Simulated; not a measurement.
# AgB12: a trial structure relaxed, part 2 of 2

Where does this trial cell of AgB12 go when cell and atoms are let free?

DFT PBE, scalar-relativistic, plane waves, PAW. The steps go on from the part before.

## Step 4: Changing settings: mp_grid.grid [3, 3, 3], mp_grid.shift [0.5, 0.5, 0.5]

File input.yaml:

```yaml
crystal:
  lattice:
    - [0.0, 3.7457739852, 3.7457739852]
    - [3.7457739852, 0.0, 3.7457739852]
    - [3.7457739852, 3.7457739852, 0.0]
  atoms:
    - { symbol: Ag, position: [0.0, 0.0, 0.0] }
    - { symbol: B, position: [0.8382640108, 0.5, 0.5] }
    - { symbol: B, position: [0.8382640108, 0.5, 0.1617359892] }
    - { symbol: B, position: [0.5, 0.8382640108, 0.1617359892] }
    - { symbol: B, position: [0.5, 0.8382640108, 0.5] }
    - { symbol: B, position: [0.1617359892, 0.5, 0.5] }
    - { symbol: B, position: [0.5, 0.1617359892, 0.5] }
    - { symbol: B, position: [0.5, 0.1617359892, 0.8382640108] }
    - { symbol: B, position: [0.1617359892, 0.5, 0.8382640108] }
    - { symbol: B, position: [0.1617359892, 0.8382640108, 0.5] }
    - { symbol: B, position: [0.5, 0.5, 0.8382640108] }
    - { symbol: B, position: [0.5, 0.5, 0.1617359892] }
    - { symbol: B, position: [0.8382640108, 0.1617359892, 0.5] }
basis:
  ecutwfc: 420
kpoints:
  mp_grid: { grid: [3, 3, 3], shift: [0.5, 0.5, 0.5] }
hamiltonian:
  xc: pbe
scf:
  occupations: { method: gaussian, width: 0.1 }
output:
  forces: true
  eigenvalues: true
  stress: true
```

Command:

```console
$ dft run input.yaml --threads 1 --pin off --max-ram 2048MiB --backend cpu --events-out ev --progress --plain --runs-dir out
```

Output (excerpt; [...] marks lines left out):

```text
Warning: crystal.symmetry: narrowed to the stabiliser of the k-point mesh — unitary ops 48 → 12; excluded 36 operations that carry a point of the 3×3×3 mesh (shift [0.5, 0.5, 0.5]) off the mesh (the run samples exactly the mesh kpoints.mp_grid names, as under crystal.symmetry.detect: [...]
Warning: RAYON_NUM_THREADS=1 ignored (pool sized by the plan → 1); use --threads N
[...]
Pseudopotentials: kind: paw
Pseudopotential: Ag, paw, valence charge 19, recommended cutoff 420 eV (normal), Ag.paw
Pseudopotential: B, paw, valence charge 3, recommended cutoff 420 eV (normal), B.paw
Functional definition: PBE
[...]
Crystal: 13 atoms, lattice volume = 105.113 Å³
Basis set: ecut = 420 eV, 2085 PW (Γ), exchange–correlation on 72×72×72 points (8 copies of the dense FFT grid, shifted against one another)
Bands: 41, of which v1, the nominal top of the filled ones, is band 28 counted from 1 (27 counted from 0)
Symmetry: 12 space group operations
k-points: 6 of 27
[...]
SCF iter   1: F=—  HF=-9458.153930 eV  |F-HF|=—  |Δ(HF+E_count)|=         —  Δρ=7.27e-3  dr2=7.28e-2  ethr=1.77e-3  ⟨swp⟩=6.8  Hψ=1146  notcnv=0  defer=7
[...]
SCF iter   7: F=-9458.138758 eV  HF=-9458.138758 eV  |F-HF|=6.28e-9  |Δ(HF+E_count)|=   1.01e-8  Δρ=3.50e-6  dr2=1.61e-8  ethr=1.82e-10  ⟨swp⟩=10.3  Hψ=1143  notcnv=0
[...]
SCF converged after 7 iterations
Free energy (F): -9458.138758 eV
[...]
E sigma→0 (E₀):  -9458.127333 eV
Entropy (-TS):   -0.022851 eV (-1.758 meV/atom)
Fermi energy:    9.681056 eV
[...]
--- Forces (eV/Å), atoms counted from 1 ---
  atom   1  Ag    -0.00000000     0.00000000     0.00000000
  atom   2  B      0.05361481     0.02332834     0.02332834
  atom   3  B      0.01266143     0.00000000    -0.01266143
  atom   4  B     -0.00000000     0.01266143    -0.01266143
  atom   5  B      0.02332834     0.05361481     0.02332834
  atom   6  B     -0.05361481    -0.02332834    -0.02332834
  atom   7  B     -0.02332834    -0.05361481    -0.02332834
  atom   8  B      0.00000000    -0.01266143     0.01266143
[...]
--- Stress (GPa, compression-positive) ---
       -0.072264       0.481472       0.481472
        0.481472      -0.072264       0.481472
        0.481472       0.481472      -0.072264
  P = ⅓ Tr σ = -0.0723 GPa (-0.723 kbar)
--- Band table (eV; the first three rows and the last of 6) ---
[...]
```

Wall time 3 s (1 thread of Arm Neoverse V1, shared host); peak memory 0.33 GiB.

```
    run     ending  energy change  pressure (GPa)  gap (eV)  force (eV/Å)  cycles  time
 step 3  converged              0             0.0      0.00          0.01       -  68 s
variant  converged  -1.4 meV/atom            -0.1      0.00          0.06       7   3 s
```

Changing the k-point mesh moves the energy by -1.4 meV/atom, and the largest force goes from 0.01 to 0.06 eV/Å. The energy is not variational in the mesh, so the sign tells nothing.

## Step 5: Results

What follows sums up all 2 parts.

| quantity | value |
| --- | --- |
| symmetry at the end (tolerance 0.05 Å) | space group Fm-3m (No. 225) |
| conventional cell | a = 7.492 Å, b = 7.492 Å, c = 7.492 Å, α = 90.00°, β = 90.00°, γ = 90.00° |
| volume | 8.09 Å³/atom |
| energy over the elements | +0.26 eV/atom |
| gap on the mesh | none (metal) |

The space group Fm-3m (No. 225) is kept, at nearly the size of the first guess. With a positive formation energy it can't be a ground state. No finished test with a distortion of lower symmetry is shown, so the end may be a saddle point.
